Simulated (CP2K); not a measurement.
# Si2NH6Cl (SMILES N[SiH]([SiH3])Cl) at PM3

What is the energy change on altering one bond length of Si2NH6Cl at PM3? 

The results are computed with CP2K 2026.2.

4 further runs of the same task are left out: 4 set aside as unsound or not needed.

### 1 The system as given

Si2NH6Cl: 10 atoms, total charge 0, spin state singlet. As SMILES, `N[SiH]([SiH3])Cl`. The shape is that of a PBE0-D4/def2-TZVP optimisation. This is one conformer, not always the lowest.

Bond lengths: N1–Si2 1.706 Å, Si2–Si3 2.336 Å, Si2–Cl4 2.083 Å, N1–H5 1.008 Å, N1–H6 1.008 Å, Si2–H7 1.482 Å, Si3–H8 1.486 Å, Si3–H9 1.489 Å, Si3–H10 1.488 Å. Some angles: N1–Si2–Si3 109.4°, N1–Si2–Cl4 114.5°, Si3–Si2–Cl4 106.1°, N1–Si2–H7 107.1°, Si3–Si2–H7 114.7°, Cl4–Si2–H7 105.1°, Si2–N1–H5 120.5°, Si2–N1–H6 120.3°, Si2–Si3–H8 110.2°, Si2–Si3–H9 108.8°.

### 2 The energy at PM3

gas.inp reads:

```
&FORCE_EVAL
   METHOD QUICKSTEP
   &DFT
      CHARGE 0
      MULTIPLICITY 1
      # Quickstep
      &QS
         METHOD PM3
         EPS_DEFAULT 1.0E-10
         &SE
            &COULOMB
               CUTOFF [angstrom] 50
               RC_RANGE [angstrom] 0
            &END COULOMB
            &EXCHANGE
               CUTOFF [angstrom] 50
               RC_RANGE [angstrom] 0
            &END EXCHANGE
         &END SE
      &END QS
      # isolated system
      &POISSON
         PERIODIC NONE
         POISSON_SOLVER ANALYTIC
      &END POISSON
      # self-consistent field
      &SCF
         SCF_GUESS ATOMIC
         EPS_SCF 1.0E-07
         MAX_SCF 150
         ADDED_MOS 4
         &DIAGONALIZATION
            ALGORITHM STANDARD
         &END DIAGONALIZATION
         &MIXING
            METHOD DIRECT_P_MIXING
            ALPHA 0.4
         &END MIXING
      &END SCF
      &PRINT
         &MOMENTS
            PERIODIC F
            REFERENCE COM
            MAX_MOMENT 1
         &END MOMENTS
         &MO ON
            ENERGIES T
            OCCUPATION_NUMBERS T
            NDIGITS 6
            &EACH
               QS_SCF 0
            &END EACH
            ADD_LAST NUMERIC
         &END MO
         &HIRSHFELD OFF
         &END HIRSHFELD
      &END PRINT
   &END DFT
   &SUBSYS
      &CELL
         ABC [angstrom] 19.6 20.8 20.1
         PERIODIC NONE
      &END CELL
      &COORD
         N      9.152950    12.130550     9.457750
         Si     9.564650    10.514550     9.099650
         Si    10.331350     9.459350    11.037950
         Cl     7.983750     9.354350     8.395950
         H      8.586550    12.347450    10.262250
         H      8.995750    12.792450     8.713850
         H     10.542450    10.550150     7.986150
         H     10.525550     8.007550    10.789450
         H      9.317250     9.636350    12.113850
         H     11.616250    10.057550    11.489750
      &END COORD
   &END SUBSYS
&END FORCE_EVAL

&GLOBAL
   PROJECT_NAME gas
   RUN_TYPE ENERGY
   PRINT_LEVEL MEDIUM
&END GLOBAL
```

On the command line:

```console
$ OMP_NUM_THREADS=1 cp2k.psmp gas.inp > gas.out
```

The program printed, cut to the lines that bear on the results:

```text
CP2K| version string:                                       CP2K version 2026.2
[...]
 GLOBAL| Method name                                                        CP2K
[...]
 GLOBAL| Run type                                                         ENERGY
[...]
                             - Atoms:                                         10
[...]
                             - Spherical basis functions:                     22
[...]
 Number of electrons:                                                         26
[...]
     1 P_Mix/Diag. 0.40E+00    0.0     0.83402090       -21.7139963948 -2.17E+01
[...]
    24 DIIS/Diag.  0.62E-07    0.0     0.00000008       -26.3792510584  0.00E+00
  *** SCF run converged in    24 steps ***
  Core-core repulsion energy [eV]:                           1283.31841298546647
  Core Hamiltonian energy [eV]:                             -1064.93538243528906
  Two-electron integral energy [eV]:                        -1872.39791389829429
  Electronic energy [eV]:                                   -2001.13433938443632
  Total energy [eV]:                                         -717.81592639896974
  Atomic reference energy [eV]:                               715.93895422576554
  Heat of formation [kcal/mol]:                               -43.28401000870328
[...]
 SE_DIPOLE| Moment [Debye]         -1.13263681      -2.10862296      -0.87909681
 SE_DIPOLE| Derivative [a.u.]       0.00000000       0.00000000       0.00000000
 ENERGY| Total FORCE_EVAL ( QS ) energy [hartree]            -26.379251058413907
[...]
```

Wall time 0.22 s (1 thread of Arm Neoverse V2, shared host).

### 3 The distorted shape at the same level

calc.inp reads:

```
&global
   project calc
   run_type ENERGY
   print_level MEDIUM
&end global

&force_eval
   method QS
   &dft
      charge 0
      multiplicity 1
      &qs
         method PM3
         eps_default 1.0E-10
         &se
            &coulomb
               cutoff [angstrom] 50
               rc_range [angstrom] 0
            &end coulomb
            &exchange
               cutoff [angstrom] 50
               rc_range [angstrom] 0
            &end exchange
         &end se
      &end qs
      &poisson
         periodic NONE
         poisson_solver ANALYTIC
      &end poisson
      &scf
         scf_guess ATOMIC
         eps_scf 1.0E-07
         max_scf 150
         added_mos 4
         &diagonalization
            algorithm STANDARD
         &end diagonalization
         &mixing
            method DIRECT_P_MIXING
            alpha 0.4
         &end mixing
      &end scf
      &print
         &moments
            periodic F
            reference COM
            max_moment 1
         &end moments
         &mo ON
            energies T
            occupation_numbers T
            ndigits 6
            &each
               qs_scf 0
            &end each
            add_last NUMERIC
         &end mo
         &hirshfeld OFF
         &end hirshfeld
      &end print
   &end dft
   &subsys
      &cell
         abc [angstrom] 19.6 21.5 20.1
         periodic NONE
      &end cell
      &coord
         N      9.152950    12.843504     9.457750
         Si     9.564650    11.227504     9.099650
         Si    10.331350    10.172304    11.037950
         Cl     7.983750    10.067304     8.395950
         H      8.586550    13.060404    10.262250
         H      8.995750    13.505404     8.713850
         H     10.542450    11.263104     7.986150
         H     10.622651     7.994596    10.665199
         H      9.317250    10.349304    12.113850
         H     11.616250    10.770504    11.489750
      &end coord
   &end subsys
&end force_eval
```

On the command line:

```console
$ OMP_NUM_THREADS=1 cp2k.psmp -i calc.inp > calc.out 2>&1
```

The program printed, cut to the lines that bear on the results:

```text
CP2K| version string:                                       CP2K version 2026.2
[...]
 GLOBAL| Method name                                                        CP2K
[...]
 GLOBAL| Run type                                                         ENERGY
[...]
                             - Atoms:                                         10
[...]
                             - Spherical basis functions:                     22
[...]
 Number of electrons:                                                         26
[...]
     1 P_Mix/Diag. 0.40E+00    0.0     0.84204590       -21.7570981962 -2.18E+01
[...]
    24 DIIS/Diag.  0.46E-07    0.0     0.00000007       -26.2954029356 -2.13E-14
  *** SCF run converged in    24 steps ***
  Core-core repulsion energy [eV]:                           1269.32001524139196
  Core Hamiltonian energy [eV]:                             -1062.93863379445247
  Two-electron integral energy [eV]:                        -1843.83136877930610
  Electronic energy [eV]:                                   -1984.85431818410552
  Total energy [eV]:                                         -715.53430294271368
  Atomic reference energy [eV]:                               715.93895422576554
  Heat of formation [kcal/mol]:                                 9.33148100738710
[...]
 SE_DIPOLE| Moment [Debye]         -1.09951160      -2.21617748      -0.87981047
 SE_DIPOLE| Derivative [a.u.]       0.00000000       0.00000000       0.00000000
 ENERGY| Total FORCE_EVAL ( QS ) energy [hartree]            -26.295402935573719
[...]
```

Run time: 0.22 s. Hardware: 1 thread of Arm Neoverse V2, shared host.

### 4 Results

At PM3:

| quantity | value |
| --- | --- |
| first shape: total energy | -26.37925 Eh |
| first shape: dipole moment | 2.55 D |
| first shape: HOMO energy | -9.12 eV |
| first shape: LUMO energy | -1.50 eV |
| first shape: HOMO–LUMO gap | 7.62 eV |
| first shape: heat of formation | -43.3 kcal/mol |
| distorted shape: total energy | -26.29540 Eh |
| distorted shape: dipole moment | 2.63 D |
| distorted shape: HOMO energy | -9.14 eV |
| distorted shape: LUMO energy | -1.60 eV |
| distorted shape: HOMO–LUMO gap | 7.53 eV |
| distorted shape: heat of formation | 9.3 kcal/mol |
| energy change with the Si3–H8 bond stretched from 1.486 to 2.228 Å | 2.282 eV |

In words: One bond (distorted shape) is far stretched, which a spin-restricted single reference describes badly. With the Si3–H8 bond stretched from 1.486 to 2.228 Å the energy rises by 2.28 eV (53 kcal/mol). The first shape isn't relaxed at this level, so the change isn't measured from a minimum. A restricted reference can't describe the breaking bond well at this length.
